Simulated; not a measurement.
# Hg3SI: what a guessed cell relaxes into, part 2 of 2

The task: take a trial cell of Hg3SI to zero force and stress.

DFT PBE, scalar-relativistic, plane waves, PAW. Earlier steps stand in the parts before.

### 4 Relaxation on the finer mesh

The end of the coarse run is made exact in the group found at a tolerance of 0.06 Å and reduced to its primitive cell, now 5 atoms.

Contents of input.yaml:

```yaml
crystal:
  lattice:
    - [5.8686483382, 0.0, 0.0]
    - [0.0, 5.8686483382, 0.0]
    - [0.0, 0.0, 5.8686483382]
  atoms:
    - { symbol: Hg, position: [0.0, 0.0, 0.5] }
    - { symbol: Hg, position: [0.5, 0.0, 0.0] }
    - { symbol: Hg, position: [0.0, 0.5, 0.0] }
    - { symbol: S, position: [0.5, 0.5, 0.5] }
    - { symbol: I, position: [0.0, 0.0, 0.0] }
basis:
  ecutwfc: 420
kpoints:
  mp_grid: { grid: [6, 6, 6] }
hamiltonian:
  xc: pbe
scf:
  occupations: { method: gaussian, width: 0.1 }
output:
  forces: true
  stress: true
  eigenvalues: true
  write_density: true
  write_potential: true
  elf: true
  volumetric_format: npy
relax:
  adjacent_minimum: "off"
  f_tol: 0.01
  max_steps: 80
  cell: { stress_tol: 0.05 }
```

The run is started by

```console
$ dft run input.yaml --threads 1 --pin off --max-ram 2560MiB --backend cpu --events-out ev --progress --plain --runs-dir out
```

Output:

```text
Warning: RAYON_NUM_THREADS=1 ignored (pool sized by the plan → 1); use --threads N
Engine: dft, x86_64-unknown-linux-gnu
Pseudopotentials: kind: paw
Pseudopotential: Hg, paw, valence charge 20, recommended cutoff 420 eV (normal), Hg.paw
Pseudopotential: S, paw, valence charge 6, recommended cutoff 420 eV (normal), S.paw
Pseudopotential: I, paw, valence charge 17, recommended cutoff 420 eV (normal), I.paw
Functional definition: PBE
  parameter kappa = 0.804
  parameter beta = 0.06672455060314922
  exchange = pbe_x(kappa = kappa, mu = beta*pi^2/3)
  correlation = pbe_c(beta = beta)
Crystal: 5 atoms, lattice volume = 202.122 Å³
Basis set: ecut = 420 eV, 3911 PW (Γ), exchange–correlation on 80×80×80 points (8 copies of the dense FFT grid, shifted against one another)
Bands: 50, of which v1, the nominal top of the filled ones, is band 42 counted from 1 (41 counted from 0)
Symmetry: 48 space group operations
Space group: Pm-3m (ITA 221), of the structure as read, at distance tolerance 5.9e-5 Å
k-points: 20 of 216
Non-local potential: Hg, projectors of the file, l = 0: 3, l = 1: 2, l = 2: 2, l = 3: 1
Non-local potential: S, projectors of the file, l = 0: 2, l = 1: 2, l = 2: 2
Non-local potential: I, projectors of the file, l = 0: 2, l = 1: 2, l = 2: 2, l = 3: 2
PAW form: soft (Blöchl's): semilocal exchange-correlation on the pseudo side does not see the compensation charge
PAW one-centre angular grid: Hg, 590 points (default); XC on 64 Gauss nodes
PAW one-centre angular grid: S, 110 points (default); XC on 64 Gauss nodes
PAW one-centre angular grid: I, 590 points (default); XC on 64 Gauss nodes
Initial density: superposition of atomic densities (neutral atoms: chi_scale 0, normalization atom), corrected by the library's trained network
Initial wavefunctions: pseudopotential atomic-orbital guess
Functional: x = pbe(κ = 0.804, μ = 0.2195149727645171), c = pbe(β = 0.06672455060314922)
SCF iter   1: F=—  HF=-49851.916061 eV  |F-HF|=—  |Δ(HF+E_count)|=         —  Δρ=1.59e-2  dr2=2.31e0  ethr=1.77e-3  ⟨swp⟩=8.3  Hψ=4266  notcnv=0  defer=7
preconditioner: auto → LDOS  [metal: Δε(μ)=0.020 eV  Ē_g=9.144 eV  σ=0.100 eV  W_gap=0.11  n_scr=32 (ndim 8)  ℏωp=18.3 eV  f_vac=0.191  D(μ)=2.19/eV (n_scr^D=6)  β→1.0]
SCF iter   2: F=—  HF=-49852.061498 eV  |F-HF|=—  |Δ(HF+E_count)|=   1.45e-1  Δρ=1.93e-2  dr2=3.52e0  ethr=1.77e-3  ⟨swp⟩=2.8  Hψ=1344  notcnv=0  defer=41
SCF iter   3: F=—  HF=-49851.799412 eV  |F-HF|=—  |Δ(HF+E_count)|=   2.62e-1  Δρ=5.24e-3  dr2=2.54e-1  ethr=1.77e-3  ⟨swp⟩=1.3  Hψ=1168  notcnv=0  defer=13
SCF iter   4: F=—  HF=-49851.800559 eV  |F-HF|=—  |Δ(HF+E_count)|=   1.15e-3  Δρ=5.51e-3  dr2=2.85e-1  ethr=3.06e-4  ⟨swp⟩=1.9  Hψ=1029  notcnv=0  defer=30
SCF iter   5: F=—  HF=-49851.788412 eV  |F-HF|=—  |Δ(HF+E_count)|=   1.21e-2  Δρ=2.24e-3  dr2=4.71e-2  ethr=3.06e-4  ⟨swp⟩=1.0  Hψ=1160  notcnv=0  defer=27
SCF iter   6: F=—  HF=-49851.786058 eV  |F-HF|=—  |Δ(HF+E_count)|=   2.35e-3  Δρ=2.55e-4  dr2=5.66e-4  ethr=5.67e-5  ⟨swp⟩=1.0  Hψ=957  notcnv=0  defer=27
SCF iter   7: F=—  HF=-49851.786031 eV  |F-HF|=—  |Δ(HF+E_count)|=   2.70e-5  Δρ=5.39e-5  dr2=2.48e-5  ethr=6.82e-7  ⟨swp⟩=1.1  Hψ=961  notcnv=0  defer=27
SCF iter   8: F=—  HF=-49851.786101 eV  |F-HF|=—  |Δ(HF+E_count)|=   7.00e-5  Δρ=4.06e-5  dr2=1.57e-5  ethr=2.98e-8  ⟨swp⟩=2.0  Hψ=1046  notcnv=0  defer=27
SCF iter   9: F=—  HF=-49851.786100 eV  |F-HF|=—  |Δ(HF+E_count)|=   7.10e-7  Δρ=1.72e-5  dr2=2.88e-6  ethr=1.90e-8  ⟨swp⟩=1.0  Hψ=957  notcnv=0  defer=27
SCF iter  10: F=—  HF=-49851.786100 eV  |F-HF|=—  |Δ(HF+E_count)|=   1.67e-7  Δρ=5.23e-6  dr2=2.87e-7  ethr=3.48e-9  ⟨swp⟩=1.1  Hψ=960  notcnv=0  defer=27
SCF iter  11: F=-49851.786100 eV  HF=-49851.786100 eV  |F-HF|=5.25e-9  |Δ(HF+E_count)|=   1.14e-8  Δρ=8.99e-7  dr2=5.86e-9  ethr=1.20e-10  ⟨swp⟩=15.7  Hψ=6847  notcnv=0
SCF 1 converged in 11 iterations: F = -49851.786100 eV  dr2 = 5.86e-9
relax step   1: F+E_penalty+E_count = -49851.78610001 eV  Δ(F+E_penalty+E_count) = +0.000e0 eV  max|allowed force component| = 2.814e-29 eV/Å  Δτ_max = 0.0000 Å  P = +0.536 GPa  Ω = 202.122 Å³  (11 SCF iters, dr2 threshold 1.00e-7 eV, accepted)
Crystal: 5 atoms, lattice volume = 205.030 Å³
Basis set: ecut = 420 eV, 3959 PW (Γ), exchange–correlation on 80×80×80 points (8 copies of the dense FFT grid, shifted against one another)
Initial density: handed on by an earlier stage of this run
Initial wavefunctions: those handed on with the density
iter 1 solved again at ethr=1.14e-4 eV; its pass at ethr=3.10e-3 eV (dr2=9.45e-2 eV) is discarded
SCF iter   1: F=—  HF=-49851.799131 eV  |F-HF|=—  |Δ(HF+E_count)|=         —  Δρ=3.04e-3  dr2=9.55e-2  ethr=1.14e-4  ⟨swp⟩=1.4  Hψ=4121  notcnv=0
preconditioner: auto → LDOS  [metal: Δε(μ)=0.047 eV  Ē_g=9.122 eV  σ=0.100 eV  W_gap=0.25  n_scr=32 (ndim 8)  ℏωp=18.2 eV  f_vac=0.194  D(μ)=6.71/eV (n_scr^D=56)  β→1.0]
SCF iter   2: F=—  HF=-49851.793990 eV  |F-HF|=—  |Δ(HF+E_count)|=   5.14e-3  Δρ=4.90e-4  dr2=1.28e-3  ethr=1.14e-4  ⟨swp⟩=1.0  Hψ=1000  notcnv=0
SCF iter   3: F=—  HF=-49851.793967 eV  |F-HF|=—  |Δ(HF+E_count)|=   2.30e-5  Δρ=1.39e-4  dr2=6.75e-5  ethr=1.54e-6  ⟨swp⟩=2.0  Hψ=1178  notcnv=0
SCF iter   4: F=—  HF=-49851.794022 eV  |F-HF|=—  |Δ(HF+E_count)|=   5.52e-5  Δρ=7.52e-5  dr2=1.79e-5  ethr=8.13e-8  ⟨swp⟩=2.1  Hψ=1747  notcnv=0
SCF iter   5: F=—  HF=-49851.794018 eV  |F-HF|=—  |Δ(HF+E_count)|=   3.93e-6  Δρ=2.82e-5  dr2=4.01e-6  ethr=2.16e-8  ⟨swp⟩=2.0  Hψ=1325  notcnv=0
SCF iter   6: F=-49851.794017 eV  HF=-49851.794017 eV  |F-HF|=1.65e-7  |Δ(HF+E_count)|=   8.60e-7  Δρ=6.02e-6  dr2=1.96e-7  ethr=6.02e-10  ⟨swp⟩=11.0  Hψ=7682  notcnv=0
SCF 2 converged in 6 iterations: F = -49851.794017 eV  dr2 = 1.96e-7
relax step   2: F+E_penalty+E_count = -49851.79401702 eV  Δ(F+E_penalty+E_count) = -7.917e-3 eV  max|allowed force component| = 1.725e-29 eV/Å  Δτ_max = 0.0000 Å  P = +0.383 GPa  Ω = 205.030 Å³  energy of the carried Pulay correction = -4.057e-4 eV  (6 SCF iters, dr2 threshold 5.00e-7 eV, accepted)
Crystal: 5 atoms, lattice volume = 212.679 Å³
Basis set: ecut = 420 eV, 4139 PW (Γ), exchange–correlation on 80×80×80 points (8 copies of the dense FFT grid, shifted against one another)
iter 1 solved again at ethr=6.89e-4 eV; its pass at ethr=3.10e-3 eV (dr2=5.72e-1 eV) is discarded
SCF iter   1: F=—  HF=-49851.836061 eV  |F-HF|=—  |Δ(HF+E_count)|=         —  Δρ=7.27e-3  dr2=5.74e-1  ethr=6.89e-4  ⟨swp⟩=1.4  Hψ=4426  notcnv=0
preconditioner: auto → LDOS  [metal: Δε(μ)=0.063 eV  Ē_g=9.020 eV  σ=0.100 eV  W_gap=0.34  n_scr=32 (ndim 8)  ℏωp=17.8 eV  f_vac=0.212  D(μ)=7.29/eV (n_scr^D=56)  β→1.0]
SCF iter   2: F=—  HF=-49851.803491 eV  |F-HF|=—  |Δ(HF+E_count)|=   3.26e-2  Δρ=1.75e-3  dr2=2.43e-2  ethr=6.89e-4  ⟨swp⟩=2.0  Hψ=1093  notcnv=0
SCF iter   3: F=—  HF=-49851.802897 eV  |F-HF|=—  |Δ(HF+E_count)|=   5.94e-4  Δρ=3.39e-4  dr2=7.88e-4  ethr=2.93e-5  ⟨swp⟩=1.0  Hψ=1152  notcnv=0
SCF iter   4: F=—  HF=-49851.802852 eV  |F-HF|=—  |Δ(HF+E_count)|=   4.42e-5  Δρ=6.37e-5  dr2=7.87e-6  ethr=9.50e-7  ⟨swp⟩=2.6  Hψ=1324  notcnv=0
SCF iter   5: F=—  HF=-49851.802869 eV  |F-HF|=—  |Δ(HF+E_count)|=   1.63e-5  Δρ=2.36e-5  dr2=2.50e-6  ethr=4.42e-10  ⟨swp⟩=15.3  Hψ=9177  notcnv=0
SCF iter   6: F=-49851.802869 eV  HF=-49851.802869 eV  |F-HF|=1.45e-7  |Δ(HF+E_count)|=   1.44e-7  Δρ=5.86e-6  dr2=2.06e-7  ethr=4.42e-10  ⟨swp⟩=9.4  Hψ=7090  notcnv=0
SCF 3 converged in 6 iterations: F = -49851.802869 eV  dr2 = 2.06e-7
relax step   3: F+E_penalty+E_count = -49851.80286872 eV  Δ(F+E_penalty+E_count) = -8.852e-3 eV  max|allowed force component| = 8.848e-30 eV/Å  Δτ_max = 0.0000 Å  P = +0.046 GPa  Ω = 212.679 Å³  energy of the carried Pulay correction = -1.446e-3 eV  (6 SCF iters, dr2 threshold 3.67e-7 eV, accepted)
Initial wavefunctions: pseudopotential atomic-orbital guess (no wavefunctions were taken with the density)
iter 1 solved again at ethr=2.70e-6 eV; its pass at ethr=3.10e-3 eV (dr2=2.24e-3 eV) is discarded
SCF iter   1: F=—  HF=-49851.782505 eV  |F-HF|=—  |Δ(HF+E_count)|=         —  Δρ=4.58e-4  dr2=2.26e-5  ethr=2.70e-6  ⟨swp⟩=3.0  Hψ=6229  notcnv=0
preconditioner: auto → LDOS  [metal: Δε(μ)=0.011 eV  Ē_g=9.006 eV  σ=0.100 eV  W_gap=0.06  n_scr=32 (ndim 8)  ℏωp=17.8 eV  f_vac=0.215  D(μ)=7.41/eV (n_scr^D=56)  β→1.0]
SCF iter   2: F=—  HF=-49851.804121 eV  |F-HF|=—  |Δ(HF+E_count)|=   2.16e-2  Δρ=3.72e-5  dr2=5.87e-6  ethr=2.72e-8  ⟨swp⟩=3.1  Hψ=1943  notcnv=0
SCF iter   3: F=—  HF=-49851.804118 eV  |F-HF|=—  |Δ(HF+E_count)|=   3.56e-6  Δρ=2.19e-5  dr2=1.43e-6  ethr=7.07e-9  ⟨swp⟩=2.0  Hψ=1475  notcnv=0
SCF iter   4: F=—  HF=-49851.804128 eV  |F-HF|=—  |Δ(HF+E_count)|=   1.05e-5  Δρ=1.30e-5  dr2=5.98e-7  ethr=1.72e-9  ⟨swp⟩=2.2  Hψ=1533  notcnv=0
SCF iter   5: F=—  HF=-49851.804129 eV  |F-HF|=—  |Δ(HF+E_count)|=   6.43e-7  Δρ=3.49e-6  dr2=3.73e-8  ethr=7.21e-10  ⟨swp⟩=2.0  Hψ=1477  notcnv=0
SCF iter   6: F=—  HF=-49851.804129 eV  |F-HF|=—  |Δ(HF+E_count)|=   1.08e-9  Δρ=7.28e-7  dr2=3.24e-9  ethr=4.49e-11  ⟨swp⟩=2.1  Hψ=1763  notcnv=0
SCF iter   7: F=—  HF=-49851.804129 eV  |F-HF|=—  |Δ(HF+E_count)|=   1.31e-9  Δρ=3.41e-7  dr2=5.06e-10  ethr=3.91e-12  ⟨swp⟩=2.0  Hψ=1494  notcnv=0
SCF iter   8: F=—  HF=-49851.804129 eV  |F-HF|=—  |Δ(HF+E_count)|=  1.31e-10  Δρ=1.13e-7  dr2=5.17e-11  ethr=1.00e-12  ⟨swp⟩=2.0  Hψ=1548  notcnv=0
SCF iter   9: F=-49851.804129 eV  HF=-49851.804129 eV  |F-HF|=1.46e-11  |Δ(HF+E_count)|=  1.46e-11  Δρ=2.53e-8  dr2=2.95e-12  ethr=1.00e-12  ⟨swp⟩=8.0  Hψ=4820  notcnv=0
SCF 4 converged in 9 iterations: F = -49851.804129 eV  dr2 = 2.95e-12
relax step   4: F+E_penalty+E_count = -49851.80412883 eV  Δ(F+E_penalty+E_count) = -1.260e-3 eV  max|allowed force component| = 8.060e-30 eV/Å  Δτ_max = 0.0000 Å  P = +0.040 GPa  Ω = 212.679 Å³  stress off target by 3.96e-2 GPa  SCF on the basis re-selected at this cell (its energy is not comparable with the rows above)  (9 SCF iters)
basis re-selected at this cell: Δ(F+E_penalty+E_count) = -1.260e-3 eV, ΔP = -0.006 GPa vs the last step (what re-selecting the basis moved, of the pressure what is left beyond the Pulay correction that the steps carried, after the strain that the cell walked since its last selection, with what the two solves' SCF thresholds leave and, on support functions, any second-order correction that the steps lacked; it is no measure of the basis error at this ecutwfc). This SCF's stress stands 3.96e-2 GPa from its target on what of the cell is left free (relax.cell.stress_tol is 5.00e-2 GPa) and its largest allowed force component is 8.06e-30 eV/Å (relax.f_tol is 1.00e-2 eV/Å): within both
SCF converged after 9 iterations
Free energy (F): -49851.804129 eV
Harris-Foulkes:  -49851.804129 eV  (|F-HF|=1.46e-11)
Internal energy: -49851.767102 eV  (E = F + TS)
E sigma→0 (E₀):  -49851.785615 eV
Entropy (-TS):   -0.037027 eV (-7.405 meV/atom)
Fermi energy:    4.465897 eV
--- Per-component energies (eV) ---
  E_band       = -2164.628696
  E_kinetic    = 2104.625006
  E_local      = -14590.832112  (includes V_loc(G=0)·N_el)
  E_nonlocal   = 156.139158
  E_hartree    = 6455.823345
  E_xc         = -881.047355
  E_vxc        = -994.861189  (∫ρ·V_xc dr)
  E_paw        = -35251.887020  (= ΣΔE_a)
  E_vpaw       = -1751.348865  (= ΣTr[D̂ρ^β])
  E_aug_tail   = 0.002794  (compensation charges beyond the density's cutoff)
  E_ewald      = -7844.590917
  E_smearing   = -0.037027  (= −TS)
  E_closure    = 0.000000  (closes the sum)
  Σ components = -49851.804129   (vs F -49851.804129, Δ=0.00e0)
--- Forces (eV/Å), atoms counted from 1 ---
  atom   1  Hg    -0.00000000     0.00000000     0.00000000
  atom   2  Hg     0.00000000     0.00000000    -0.00000000
  atom   3  Hg     0.00000000     0.00000000    -0.00000000
  atom   4  S      0.00000000     0.00000000     0.00000000
  atom   5  I     -0.00000000    -0.00000000     0.00000000
  max |Σ_I F_I| component: 1.23e-29 eV/Å
--- Stress (GPa, compression-positive) ---
        0.039623       0.000000       0.000000
        0.000000       0.039623       0.000000
        0.000000       0.000000       0.039623
  P = ⅓ Tr σ = 0.0396 GPa (0.396 kbar)
--- Band table (eV; the first three rows and the last of 20) ---
  k-point 0: bands = ["-109.5963", "-109.5963", "-109.5963", "-58.1132", "-58.1132", "-58.1132", "-58.0251", "-58.0251", "-58.0251", "-58.0250", "-58.0250", "-58.0250", "-41.8424", "-41.8424", "-41.8424", "-41.8395", "-41.8395", "-9.6288", "-5.6650", "-1.7113", "-1.7113", "-1.7113", "-1.6943", "-1.6943", "-1.4305", "-1.4305", "-1.3797", "-1.3797", "-1.3797", "-1.3449", "-1.3449", "-1.3449", "-1.2651", "-1.2454", "0.2882", "0.2882", "0.2882", "1.6298", "2.2769", "2.2769", "4.2059", "4.2059", "4.2059", "9.1426", "9.1426", "9.1426", "9.5600", "9.5600", "9.5600", "11.3973"]
  k-point 1: bands = ["-109.5963", "-109.5963", "-109.5963", "-58.1132", "-58.1132", "-58.1132", "-58.0251", "-58.0251", "-58.0251", "-58.0250", "-58.0250", "-58.0250", "-41.8424", "-41.8424", "-41.8424", "-41.8395", "-41.8395", "-9.6085", "-5.6634", "-1.9009", "-1.7097", "-1.7049", "-1.7049", "-1.6939", "-1.4284", "-1.4223", "-1.4223", "-1.4198", "-1.3797", "-1.3464", "-1.3463", "-1.3463", "-1.3200", "-1.2738", "0.1325", "0.3548", "0.3548", "1.7496", "2.2859", "2.8636", "4.2151", "4.2151", "4.3067", "8.8452", "8.9748", "8.9748", "9.1945", "9.2577", "9.2577", "11.4532"]
  k-point 2: bands = ["-109.5963", "-109.5963", "-109.5963", "-58.1132", "-58.1132", "-58.1132", "-58.0251", "-58.0250", "-58.0250", "-58.0250", "-58.0250", "-58.0250", "-41.8424", "-41.8424", "-41.8424", "-41.8395", "-41.8394", "-9.5668", "-5.6601", "-2.3228", "-1.7065", "-1.6930", "-1.6851", "-1.6851", "-1.5089", "-1.5089", "-1.4244", "-1.3927", "-1.3797", "-1.3678", "-1.3496", "-1.3485", "-1.3485", "-1.2966", "0.0315", "0.4835", "0.4835", "1.6795", "2.3043", "4.2323", "4.2323", "4.2934", "4.5099", "8.3926", "8.5717", "8.5717", "8.7002", "8.9952", "8.9952", "10.1403"]
  k-point 19: bands = ["-109.5963", "-109.5963", "-109.5963", "-58.1136", "-58.1131", "-58.1131", "-58.0252", "-58.0252", "-58.0252", "-58.0249", "-58.0249", "-58.0249", "-41.8424", "-41.8424", "-41.8424", "-41.8393", "-41.8393", "-9.3701", "-5.6504", "-2.6568", "-2.6568", "-2.6568", "-1.5525", "-1.5525", "-1.5525", "-1.5408", "-1.5408", "-1.5408", "-1.4118", "-1.3168", "-1.3168", "-1.3116", "-1.3116", "-1.3116", "0.3529", "0.3529", "0.3529", "3.8587", "3.8587", "3.8587", "5.4000", "5.4000", "5.4000", "7.0607", "7.0607", "7.0607", "8.4066", "8.9328", "8.9328", "11.7045"]
--- Relaxed structure (3 steps of the walk, 3 accepted, 1 SCFs on fresh bases) ---
  F+E_penalty+E_count = -49851.80412883 eV   max|allowed force component| = 8.060e-30 eV/Å   (the final SCF, on the basis selected at the relaxed cell)
  cell:  # Å, volume = 212.6790 Å³
    - [5.969090665073858, 2.246918268451775e-34, 1.7975346147614202e-33]
    - [-1.829633447167874e-33, 5.969090665073858, -1.2839532962581572e-34]
    - [-1.79753461476142e-33, 0.0, 5.969090665073858]
  atoms:
    - { symbol: Hg, position: [-6.324160667155785e-37, -3.995331233790386e-37, 0.5] }
    - { symbol: Hg, position: [0.5, 7.05058453867461e-38, -7.264238591124388e-38] }
    - { symbol: Hg, position: [-3.418465269426051e-38, 0.5, -7.264238591126927e-38] }
    - { symbol: S, position: [0.5, 0.5, 0.5] }
    - { symbol: I, position: [-4.614928046968079e-37, 2.2006369886969453e-37, 5.555005983673886e-38] }
```

Wall time 55 s (1 thread of Intel Xeon at 2.70GHz, shared host); peak memory 0.56 GiB.

Step by step:

```csv
step,E - E(step 1) (eV/cell),largest force component (eV/Å),pressure (GPa),volume (Å³)
1,0.0000,0.0000,0.54,202.12
2,-0.0079,0.0000,0.38,205.03
3,-0.0168,0.0000,0.05,212.68
4,-0.0180,0.0000,0.04,212.68
```

Step 1 is the start. Step 4 repeats the geometry before it on a plane-wave basis chosen anew for that cell, so its energy need not be comparable with the rows above.

|  | before | after | change |
| --- | --- | --- | --- |
| a (Å) | 5.869 | 5.969 | +1.7 % |
| b (Å) | 5.869 | 5.969 | +1.7 % |
| c (Å) | 5.869 | 5.969 | +1.7 % |
| volume (Å³/atom) | 40.42 | 42.54 | +5.2 % |
| shortest distance (Å) | 2.934 | 2.985 | +1.7 % |
| space group (0.01 Å) | Pm-3m | Pm-3m | same |

The run keeps the 48 symmetry operations of the start, so it could not have lowered the symmetry.

Density in a lattice plane of the grid's cell (edges 5.97 and 5.97 Å, at 0.000 of the third edge), which holds Hg and I.

Ten even steps from ' ' (0.00 e/Å³) to '@' (19.03 e/Å³):
```
##++::            ..--++**++--..            ::++
::..                ..::--::..                ..
                                                
                                                
                                                
                                                
                                                
--::..                                      ..::
**++--..                                  ..--++
@@##==..                                  ..==##
**++--..                                  ..--++
--::..                                      ..::
                                                
                                                
                                                
                                                
                                                
::..                ..::--::..                ..
##++::            ..--++**++--..            ::++
@@%%--            ..==##@@##==..            --%%
```
Columns run along the first of these edges and rows up along the second, over one cell in 24 and 20 even steps from the bottom left corner. Atoms in the plane (fractional): Hg at (1.00, 0.50), Hg at (0.50, 1.00), I at (1.00, 0.00).

ELF in the same plane.

Ten even steps from '0' (0.01) to '9' (0.81):
```
335776433567776533467753
567776323456665432367776
777774223345554332247777
777642112333433321124677
443221001223332210012234
332221000011111000012223
444332100000000000123344
655433210000000001233455
876543310000000001334567
986543320000000002334568
876543310000000001334567
655433210000000001233455
444332100000000000123344
332221000011111000012223
443221001223332210012234
777642112333433321124677
777774223345554332247777
567776323456665432367776
335776433567776533467753
934677434568986543477643
```
Columns run along the first of these edges and rows up along the second, over one cell in 24 and 20 even steps from the bottom left corner. Atoms in the plane (fractional): Hg at (1.00, 0.50), Hg at (0.50, 1.00), I at (1.00, 0.00).

Both are smooth fields of the valence electrons: close to the nuclei they are not physical.

Maxima of ELF outside the ion cores: 0.87 in the shell around S, 0.8 Å from S; 0.65 beside I, off the lines to its neighbours, 1.2 Å from I.

### 5 Summary of results

This closing draws on all 2 parts. Changes of volume or cell count from the first structure of part 1.

```
                              quantity                                                                      value
symmetry at the end (tolerance 0.05 Å)                                                space group Pm-3m (No. 221)
                     conventional cell  a = 5.969 Å, b = 5.969 Å, c = 5.969 Å, α = 90.00°, β = 90.00°, γ = 90.00°
                                volume                                                              42.54 Å³/atom
              energy over the elements                                                              +0.70 eV/atom
                       gap on the mesh                                                               none (metal)
```

**Reading.** The symmetry goes from space group Fm-3m (No. 225) to space group Pm-3m (No. 221), and the volume per atom grows by 74.9 % from the first guess. The formation energy is positive, so the separate elements lie lower. No finished test with a distortion of lower symmetry is shown, so the end may be a saddle point. Spin-orbit coupling is left out for Hg, I. Spin polarisation is off in the runs that give these values; a magnetic solution could lie lower. Where forces pass 15 eV/Å atoms stand far too close, the PAW spheres overlap strongly and those numbers are rough.
